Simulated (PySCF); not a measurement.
# C₃H₄Cl₂Si: core binding energies at several levels of theory, part 3 of 4

PySCF 2.14.0. Atoms count from 0. The steps go on from the part before.

## 7. Core-electron binding energies: HF, X2C

What the job is given:

```
{"job": {"kind": "xps", "xc": "HF"}, "charge": 0, "multiplicity": 1}
C      1.596635     0.456481    -0.052115
C      0.426407    -0.088724     0.143638
C     -0.767669    -0.601609     0.316464
Si    -2.287391     0.186943    -0.389115
Cl    -3.329457    -1.224322    -1.473925
Cl    -1.751188     1.744553    -1.617852
H      1.997066     1.195525     0.648749
H      2.203882     0.188009    -0.922008
H     -0.877914    -1.531346     0.891778
H     -3.212474     0.706222     0.647648
```

Method: delta-SCF UKS HF, pcX-2 on the ionised atom, pcseg-1 elsewhere, spin-free X2C.

The log of the run:

```text
ground state, core basis on atom 0 (C), 147 functions
  cycle   1  E = -1326.84245184  |g| = 4.73e-01
  cycle   2  E = -1326.91735372  |g| = 2.01e-01
  cycle   3  E = -1326.93011916  |g| = 5.78e-02
  cycle   4  E = -1326.93155738  |g| = 1.88e-02
  cycle   5  E = -1326.93167449  |g| = 4.14e-03
  cycle   6  E = -1326.93168822  |g| = 1.29e-03
  cycle   7  E = -1326.93168993  |g| = 5.29e-04
  cycle   8  E = -1326.93169010  |g| = 1.31e-04
  E(ground) = -1326.93169010 Eh
hole in C 1s of atom 0
  cycle   1  E = -1315.66715224  |g| = 1.49e+00
  cycle   2  E = -1316.00163563  |g| = 8.36e-01
  cycle   3  E = -1316.23644575  |g| = 1.26e-01
  cycle   4  E = -1316.24496427  |g| = 3.95e-02
  cycle   5  E = -1316.24630235  |g| = 2.09e-02
  cycle   6  E = -1316.24729872  |g| = 1.31e-02
  cycle   7  E = -1316.24771915  |g| = 9.02e-03
  cycle   8  E = -1316.24809191  |g| = 6.69e-03
  cycle   9  E = -1316.24840793  |g| = 4.74e-03
  cycle  10  E = -1316.24854297  |g| = 4.30e-03
  cycle  11  E = -1316.24865780  |g| = 4.08e-03
  cycle  12  E = -1316.24891382  |g| = 3.57e-03
  cycle  13  E = -1316.24928383  |g| = 2.05e-03
  cycle  14  E = -1316.24935090  |g| = 6.48e-04
  cycle  15  E = -1316.24935337  |g| = 2.42e-04
  E(ion) = -1316.24935337 Eh   <S^2> = 0.9524   hole on atom = 1.000   binding energy = 290.681 eV
ground state, core basis on atom 1 (C), 147 functions
  cycle   1  E = -1326.93453235  |g| = 2.85e-02
  cycle   2  E = -1326.93462075  |g| = 6.80e-03
  cycle   3  E = -1326.93463064  |g| = 3.73e-03
  cycle   4  E = -1326.93463398  |g| = 3.88e-04
  E(ground) = -1326.93463398 Eh
hole in C 1s of atom 1
  cycle   1  E = -1315.63546558  |g| = 1.49e+00
  cycle   2  E = -1315.87537529  |g| = 1.02e+00
  cycle   3  E = -1316.22095431  |g| = 1.39e-01
  cycle   4  E = -1316.23250352  |g| = 4.42e-02
  cycle   5  E = -1316.23500713  |g| = 3.10e-02
  cycle   6  E = -1316.23792669  |g| = 2.66e-02
  cycle   7  E = -1316.24044300  |g| = 2.51e-02
  cycle   8  E = -1316.24499072  |g| = 2.24e-02
  cycle   9  E = -1316.25037341  |g| = 1.80e-02
  cycle  10  E = -1316.24999844  |g| = 1.41e-02
  cycle  11  E = -1316.25131980  |g| = 1.76e-03
  cycle  12  E = -1316.25132379  |g| = 4.10e-04
  E(ion) = -1316.25132379 Eh   <S^2> = 1.4132   hole on atom = 1.000   binding energy = 290.708 eV
ground state, core basis on atom 2 (C), 147 functions
  cycle   1  E = -1326.93414358  |g| = 2.90e-02
  cycle   2  E = -1326.93425082  |g| = 7.73e-03
  cycle   3  E = -1326.93426390  |g| = 4.04e-03
  cycle   4  E = -1326.93426812  |g| = 4.18e-04
  E(ground) = -1326.93426812 Eh
hole in C 1s of atom 2
  cycle   1  E = -1315.67568092  |g| = 1.50e+00
  cycle   2  E = -1315.98022614  |g| = 8.82e-01
  cycle   3  E = -1316.24966376  |g| = 1.32e-01
  cycle   4  E = -1316.25826807  |g| = 3.27e-02
  cycle   5  E = -1316.25926717  |g| = 1.81e-02
  cycle   6  E = -1316.26008441  |g| = 1.11e-02
  cycle   7  E = -1316.26049439  |g| = 7.53e-03
  cycle   8  E = -1316.26075737  |g| = 5.58e-03
  cycle   9  E = -1316.26094611  |g| = 3.96e-03
  cycle  10  E = -1316.26103988  |g| = 3.49e-03
  cycle  11  E = -1316.26111771  |g| = 3.23e-03
  cycle  12  E = -1316.26126837  |g| = 2.71e-03
  cycle  13  E = -1316.26145935  |g| = 1.62e-03
  cycle  14  E = -1316.26151007  |g| = 5.46e-04
  cycle  15  E = -1316.26150994  |g| = 2.96e-04
  E(ion) = -1316.26150994 Eh   <S^2> = 0.9015   hole on atom = 1.000   binding energy = 290.421 eV
ground state, core basis on atom 3 (Si), 158 functions
  cycle   1  E = -1327.00568102  |g| = 7.62e-02
  cycle   2  E = -1327.00603233  |g| = 1.16e-02
  cycle   3  E = -1327.00606189  |g| = 4.45e-03
  cycle   4  E = -1327.00606770  |g| = 1.03e-03
  cycle   5  E = -1327.00606832  |g| = 3.48e-04
  E(ground) = -1327.00606832 Eh
hole in Si 1s of atom 3
  cycle   1  E = -1257.97213434  |g| = 4.32e+00
  cycle   2  E = -1258.84043293  |g| = 1.09e+00
  cycle   3  E = -1259.00662509  |g| = 2.13e-01
  cycle   4  E = -1259.02874250  |g| = 6.38e-02
  cycle   5  E = -1259.03115017  |g| = 1.02e-02
  cycle   6  E = -1259.03127625  |g| = 5.42e-03
  cycle   7  E = -1259.03131502  |g| = 1.96e-03
  cycle   8  E = -1259.03132560  |g| = 1.08e-03
  cycle   9  E = -1259.03132920  |g| = 8.25e-04
  cycle  10  E = -1259.03133189  |g| = 6.82e-04
  cycle  11  E = -1259.03133445  |g| = 6.37e-04
  cycle  12  E = -1259.03133687  |g| = 6.17e-04
  cycle  13  E = -1259.03134452  |g| = 5.59e-04
  cycle  14  E = -1259.03135959  |g| = 4.31e-04
  E(ion) = -1259.03135959 Eh   <S^2> = 0.7580   hole on atom = 1.000   binding energy = 1849.686 eV
hole in Si 2p of atom 3
  cycle   1  E = -1322.69207787  |g| = 1.22e+00
  cycle   2  E = -1322.93260308  |g| = 5.17e-01
  cycle   3  E = -1323.01715560  |g| = 9.47e-02
  cycle   4  E = -1323.02231376  |g| = 2.58e-02
  cycle   5  E = -1323.02289051  |g| = 8.81e-03
  cycle   6  E = -1323.02300835  |g| = 5.03e-03
  cycle   7  E = -1323.02305654  |g| = 2.05e-03
  cycle   8  E = -1323.02306948  |g| = 1.36e-03
  cycle   9  E = -1323.02307668  |g| = 1.17e-03
  cycle  10  E = -1323.02308215  |g| = 1.10e-03
  cycle  11  E = -1323.02308898  |g| = 1.06e-03
  cycle  12  E = -1323.02311037  |g| = 9.54e-04
  cycle  13  E = -1323.02315992  |g| = 6.28e-04
  cycle  14  E = -1323.02317827  |g| = 3.43e-04
  E(ion) = -1323.02317827 Eh   <S^2> = 0.7787   hole on atom = 1.002   binding energy = 108.380 eV
  2p3/2 = 108.207 eV   2p1/2 = 108.804 eV
ground state, core basis on atom 4 (Cl), 158 functions
  cycle   1  E = -1327.11513032  |g| = 1.15e-01
  cycle   2  E = -1327.11535218  |g| = 9.56e-03
  cycle   3  E = -1327.11536444  |g| = 2.62e-03
  cycle   4  E = -1327.11536631  |g| = 8.61e-04
  cycle   5  E = -1327.11536669  |g| = 3.44e-04
  E(ground) = -1327.11536669 Eh
hole in Cl 1s of atom 4
  cycle   1  E = -1221.90293957  |g| = 5.42e+00
  cycle   2  E = -1223.00991244  |g| = 1.14e+00
  cycle   3  E = -1223.12436377  |g| = 1.02e-01
  cycle   4  E = -1223.12639176  |g| = 1.44e-02
  cycle   5  E = -1223.12651218  |g| = 5.24e-03
  cycle   6  E = -1223.12654036  |g| = 2.36e-03
  cycle   7  E = -1223.12654850  |g| = 7.64e-04
  cycle   8  E = -1223.12654962  |g| = 1.98e-04
  E(ion) = -1223.12654962 Eh   <S^2> = 0.7527   hole on atom = 1.000   binding energy = 2829.680 eV
hole in Cl 2p of atom 4
  cycle   1  E = -1319.08373437  |g| = 1.63e+00
  cycle   2  E = -1319.49215310  |g| = 5.56e-01
  cycle   3  E = -1319.53861095  |g| = 2.99e-02
  cycle   4  E = -1319.53924357  |g| = 1.18e-02
  cycle   5  E = -1319.53937790  |g| = 5.83e-03
  cycle   6  E = -1319.53942399  |g| = 2.36e-03
  cycle   7  E = -1319.53943265  |g| = 6.95e-04
  cycle   8  E = -1319.53943351  |g| = 2.94e-04
  E(ion) = -1319.53943351 Eh   <S^2> = 0.7582   hole on atom = 1.001   binding energy = 206.152 eV
  2p3/2 = 205.598 eV   2p1/2 = 207.203 eV
```

Wall time 46 s (1 thread of Arm Neoverse V1, shared host); peak memory 0.6 GiB.

Binding energies by hole, beside the orbital energy of the ground state; the difference holds orbital relaxation and, for a density functional, its self-interaction error:

| hole | stands for | environment | ΔSCF (eV; 2p as the shell's mean) | −ε (eV) | ⟨S²⟩ |
| --- | --- | --- | --- | --- | --- |
| C1s on C0 | C0 | terminal carbon of a cumulated C=C=C unit | 290.68 (doubtful) | 306.5 | 0.952 |
| C1s on C1 | C1 | central carbon of an allene | 290.71 (doubtful) | 307.5 | 1.413 |
| C1s on C2 | C2 | terminal carbon of a cumulated C=C=C unit | 290.42 (doubtful) | 306.4 | 0.901 |
| Si1s on Si3 | Si3 | silicon bonded to C, 2 Cl, H | 1849.69 | 1878.5 | 0.758 |
| Si2p on Si3 | Si3 | silicon bonded to C, 2 Cl, H | 108.41 | 117.4 | 0.779 |
| Cl1s on Cl4 | Cl4, Cl5 | chlorine bonded to Si | 2829.68 | 2863.0 | 0.753 |
| Cl2p on Cl4 | Cl4, Cl5 | chlorine bonded to Si | 206.13 | 218.5 | 0.758 |

Each hole run stands for the others of its class of like atoms.

Doubtful: the ion did not converge, its hole moved, or its ⟨S²⟩ is well above 0.75.

With the spin-orbit splitting: Si3 2p3/2 108.21, 2p1/2 108.80 eV; Cl4 2p3/2 205.60, 2p1/2 207.20 eV. The table gives each 2p level as the mean over the whole 2p shell (two parts 2p3/2, one part 2p1/2), which differs a little from the single hole in the log.

## 8. X-ray photoelectron lines: SCAN, X2C

The job, as its differences from that of step 7:

```diff
@@ -1,2 +1,2 @@
-{"job": {"kind": "xps", "xc": "HF"}, "charge": 0, "multiplicity": 1}
+{"job": {"kind": "xps", "basis": "pcX-1"}, "charge": 0, "multiplicity": 1}
 C      1.596635     0.456481    -0.052115
```

With the program's defaults for keys left out, this is: delta-SCF UKS SCAN, pcX-1 on the ionised atom, pcseg-1 elsewhere, spin-free X2C.

The log of the run:

```text
ground state, core basis on atom 0 (C), 126 functions
  cycle   1  E = -1329.67266385  |g| = 4.62e-01
  cycle   2  E = -1329.64142457  |g| = 5.57e-01
  cycle   3  E = -1329.73254148  |g| = 9.16e-02
  cycle   4  E = -1329.73454426  |g| = 4.80e-02
  cycle   5  E = -1329.73520469  |g| = 1.34e-02
  cycle   6  E = -1329.73525296  |g| = 2.33e-03
  cycle   7  E = -1329.73525377  |g| = 8.97e-04
  cycle   8  E = -1329.73525538  |g| = 1.88e-04
  E(ground) = -1329.78097528 Eh
hole in C 1s of atom 0
  cycle   1  E = -1318.46742028  |g| = 1.50e+00
  cycle   2  E = -1316.55563269  |g| = 2.13e+00
  cycle   3  E = -1318.61674590  |g| = 7.77e-01
  cycle   4  E = -1318.93605975  |g| = 4.63e-01
  cycle   5  E = -1319.03164239  |g| = 1.58e-01
  cycle   6  E = -1319.04344898  |g| = 6.90e-02
  cycle   7  E = -1319.04614313  |g| = 1.55e-02
  cycle   8  E = -1319.04629857  |g| = 6.65e-03
  cycle   9  E = -1319.04634663  |g| = 3.40e-03
  cycle  10  E = -1319.04637400  |g| = 2.42e-03
  cycle  11  E = -1319.04639963  |g| = 1.71e-03
  cycle  12  E = -1319.04642008  |g| = 1.19e-03
  cycle  13  E = -1319.04643002  |g| = 7.42e-04
  cycle  14  E = -1319.04643457  |g| = 3.40e-04
  E(ion) = -1319.09143439 Eh   <S^2> = 0.7868   hole on atom = 1.000   binding energy = 290.877 eV
ground state, core basis on atom 1 (C), 126 functions
  cycle   1  E = -1329.73439881  |g| = 5.67e-02
  cycle   2  E = -1329.73144657  |g| = 1.19e-01
  cycle   3  E = -1329.73517301  |g| = 6.45e-03
  cycle   4  E = -1329.73517966  |g| = 4.45e-03
  cycle   5  E = -1329.73518397  |g| = 1.64e-03
  cycle   6  E = -1329.73518384  |g| = 3.70e-04
  E(ground) = -1329.78154794 Eh
hole in C 1s of atom 1
  cycle   1  E = -1318.43958743  |g| = 1.51e+00
  cycle   2  E = -1312.95630777  |g| = 2.74e+00
  cycle   3  E = -1318.34168858  |g| = 9.22e-01
  cycle   4  E = -1318.97823555  |g| = 3.19e-01
  cycle   5  E = -1318.96051919  |g| = 3.47e-01
  cycle   6  E = -1319.02400272  |g| = 1.22e-01
  cycle   7  E = -1319.03205071  |g| = 1.85e-02
  cycle   8  E = -1319.03253887  |g| = 1.03e-02
  cycle   9  E = -1319.03282298  |g| = 8.76e-03
  cycle  10  E = -1319.03301546  |g| = 5.48e-03
  cycle  11  E = -1319.03311767  |g| = 3.28e-03
  cycle  12  E = -1319.03313814  |g| = 1.12e-03
  cycle  13  E = -1319.03314201  |g| = 5.09e-04
  cycle  14  E = -1319.03314136  |g| = 3.03e-04
  E(ion) = -1319.07793047 Eh   <S^2> = 0.8992   hole on atom = 1.000   binding energy = 291.260 eV
ground state, core basis on atom 2 (C), 126 functions
  cycle   1  E = -1329.73442394  |g| = 5.70e-02
  cycle   2  E = -1329.73163904  |g| = 1.16e-01
  cycle   3  E = -1329.73519214  |g| = 6.99e-03
  cycle   4  E = -1329.73519645  |g| = 5.08e-03
  cycle   5  E = -1329.73520625  |g| = 2.04e-03
  cycle   6  E = -1329.73520948  |g| = 3.65e-04
  E(ground) = -1329.78110087 Eh
hole in C 1s of atom 2
  cycle   1  E = -1318.46557476  |g| = 1.51e+00
  cycle   2  E = -1317.28843570  |g| = 2.03e+00
  cycle   3  E = -1318.82432366  |g| = 6.25e-01
  cycle   4  E = -1318.95529923  |g| = 3.95e-01
  cycle   5  E = -1319.04258633  |g| = 1.29e-01
  cycle   6  E = -1319.04973427  |g| = 4.16e-02
  cycle   7  E = -1319.05075545  |g| = 7.81e-03
  cycle   8  E = -1319.05082102  |g| = 4.26e-03
  cycle   9  E = -1319.05085381  |g| = 2.91e-03
  cycle  10  E = -1319.05087909  |g| = 2.23e-03
  cycle  11  E = -1319.05090293  |g| = 1.73e-03
  cycle  12  E = -1319.05092699  |g| = 1.19e-03
  cycle  13  E = -1319.05093943  |g| = 7.13e-04
  cycle  14  E = -1319.05094227  |g| = 4.12e-04
  E(ion) = -1319.09544796 Eh   <S^2> = 0.7906   hole on atom = 1.000   binding energy = 290.771 eV
ground state, core basis on atom 3 (Si), 138 functions
  cycle   1  E = -1329.83147419  |g| = 1.85e-01
  cycle   2  E = -1329.83052233  |g| = 7.39e-02
  cycle   3  E = -1329.82829492  |g| = 1.10e-01
  cycle   4  E = -1329.83186099  |g| = 1.16e-02
  cycle   5  E = -1329.83189287  |g| = 4.14e-03
  cycle   6  E = -1329.83189470  |g| = 9.89e-04
  cycle   7  E = -1329.83189728  |g| = 1.63e-04
  E(ground) = -1329.83566506 Eh
hole in Si 1s of atom 3
  cycle   1  E = -1260.82372551  |g| = 4.35e+00
  cycle   2  E = -1260.11081166  |g| = 2.48e+00
  cycle   3  E = -1260.06840689  |g| = 1.65e+00
  cycle   4  E = -1261.69506750  |g| = 5.75e-01
  cycle   5  E = -1261.80093184  |g| = 3.86e-01
  cycle   6  E = -1261.88586014  |g| = 8.76e-02
  cycle   7  E = -1261.88825886  |g| = 6.22e-02
  cycle   8  E = -1261.89039313  |g| = 7.68e-03
  cycle   9  E = -1261.89041672  |g| = 4.46e-03
  cycle  10  E = -1261.89043280  |g| = 1.40e-03
  cycle  11  E = -1261.89043206  |g| = 4.33e-04
  E(ion) = -1261.89900565 Eh   <S^2> = 0.7524   hole on atom = 1.000   binding energy = 1848.651 eV
hole in Si 2p of atom 3
  cycle   1  E = -1325.48807859  |g| = 1.24e+00
  cycle   2  E = -1324.78943671  |g| = 1.51e+00
  cycle   3  E = -1325.59569346  |g| = 5.89e-01
  cycle   4  E = -1325.79447085  |g| = 2.21e-01
  cycle   5  E = -1325.81471609  |g| = 1.17e-01
  cycle   6  E = -1325.82252827  |g| = 2.46e-02
  cycle   7  E = -1325.82280380  |g| = 1.39e-02
  cycle   8  E = -1325.82290381  |g| = 2.75e-03
  cycle   9  E = -1325.82290783  |g| = 1.12e-03
  cycle  10  E = -1325.82290771  |g| = 5.47e-04
  cycle  11  E = -1325.82290949  |g| = 3.88e-04
  E(ion) = -1325.83466612 Eh   <S^2> = 0.7521   hole on atom = 1.003   binding energy = 108.873 eV
  2p3/2 = 108.726 eV   2p1/2 = 109.353 eV
ground state, core basis on atom 4 (Cl), 138 functions
  cycle   1  E = -1329.91501600  |g| = 3.14e-01
  cycle   2  E = -1329.91453389  |g| = 6.16e-02
  cycle   3  E = -1329.91264973  |g| = 9.94e-02
  cycle   4  E = -1329.91557116  |g| = 1.85e-02
  cycle   5  E = -1329.91566088  |g| = 6.38e-03
  cycle   6  E = -1329.91566893  |g| = 9.12e-04
  cycle   7  E = -1329.91566946  |g| = 3.44e-04
  E(ground) = -1329.94508986 Eh
hole in Cl 1s of atom 4
  cycle   1  E = -1224.70616521  |g| = 5.47e+00
  cycle   2  E = -1224.99527268  |g| = 2.18e+00
  cycle   3  E = -1225.26896818  |g| = 1.08e+00
  cycle   4  E = -1225.76483627  |g| = 5.60e-01
  cycle   5  E = -1225.92518040  |g| = 2.28e-01
  cycle   6  E = -1225.95179332  |g| = 8.68e-02
  cycle   7  E = -1225.95494605  |g| = 5.02e-02
  cycle   8  E = -1225.95626401  |g| = 1.16e-02
  cycle   9  E = -1225.95633893  |g| = 2.25e-03
  cycle  10  E = -1225.95633956  |g| = 7.93e-04
  cycle  11  E = -1225.95634046  |g| = 2.02e-04
  E(ion) = -1225.99408988 Eh   <S^2> = 0.7521   hole on atom = 1.000   binding energy = 2828.651 eV
hole in Cl 2p of atom 4
  cycle   1  E = -1321.84082886  |g| = 1.70e+00
  cycle   2  E = -1321.73173750  |g| = 1.28e+00
  cycle   3  E = -1322.14344972  |g| = 4.89e-01
  cycle   4  E = -1322.27353598  |g| = 2.42e-01
  cycle   5  E = -1322.30224628  |g| = 1.02e-01
  cycle   6  E = -1322.30801579  |g| = 2.94e-02
  cycle   7  E = -1322.30837234  |g| = 1.67e-02
  cycle   8  E = -1322.30851994  |g| = 2.64e-03
  cycle   9  E = -1322.30852222  |g| = 8.67e-04
  cycle  10  E = -1322.30852468  |g| = 2.80e-04
  E(ion) = -1322.34758016 Eh   <S^2> = 0.7517   hole on atom = 1.001   binding energy = 206.739 eV
  2p3/2 = 206.143 eV   2p1/2 = 207.785 eV
```

Wall time 34 s (1 thread of Arm Neoverse V1, shared host); peak memory 0.45 GiB.

The holes in one table. −ε is the ground-state orbital energy:

| hole | stands for | environment | ΔSCF (eV; 2p as the shell's mean) | −ε (eV) | ⟨S²⟩ |
| --- | --- | --- | --- | --- | --- |
| C1s on C0 | C0 | terminal carbon of a cumulated C=C=C unit | 290.88 | 274.2 | 0.787 |
| C1s on C1 | C1 | central carbon of an allene | 291.26 (doubtful) | 275.0 | 0.899 |
| C1s on C2 | C2 | terminal carbon of a cumulated C=C=C unit | 290.77 | 274.3 | 0.791 |
| Si1s on Si3 | Si3 | silicon bonded to C, 2 Cl, H | 1848.65 | 1795.6 | 0.752 |
| Si2p on Si3 | Si3 | silicon bonded to C, 2 Cl, H | 108.93 | 98.3 | 0.752 |
| Cl1s on Cl4 | Cl4, Cl5 | chlorine bonded to Si | 2828.65 | 2764.0 | 0.752 |
| Cl2p on Cl4 | Cl4, Cl5 | chlorine bonded to Si | 206.69 | 193.7 | 0.752 |

Each hole run stands for the others of its class of like atoms.

Doubtful: the ion did not converge, its hole moved, or its ⟨S²⟩ is well above 0.75.

With the spin-orbit splitting: Si3 2p3/2 108.73, 2p1/2 109.35 eV; Cl4 2p3/2 206.14, 2p1/2 207.79 eV. The table gives each 2p level as the mean over the whole 2p shell (two parts 2p3/2, one part 2p1/2), which differs a little from the single hole in the log.

(Continued in part 4 of 4.)
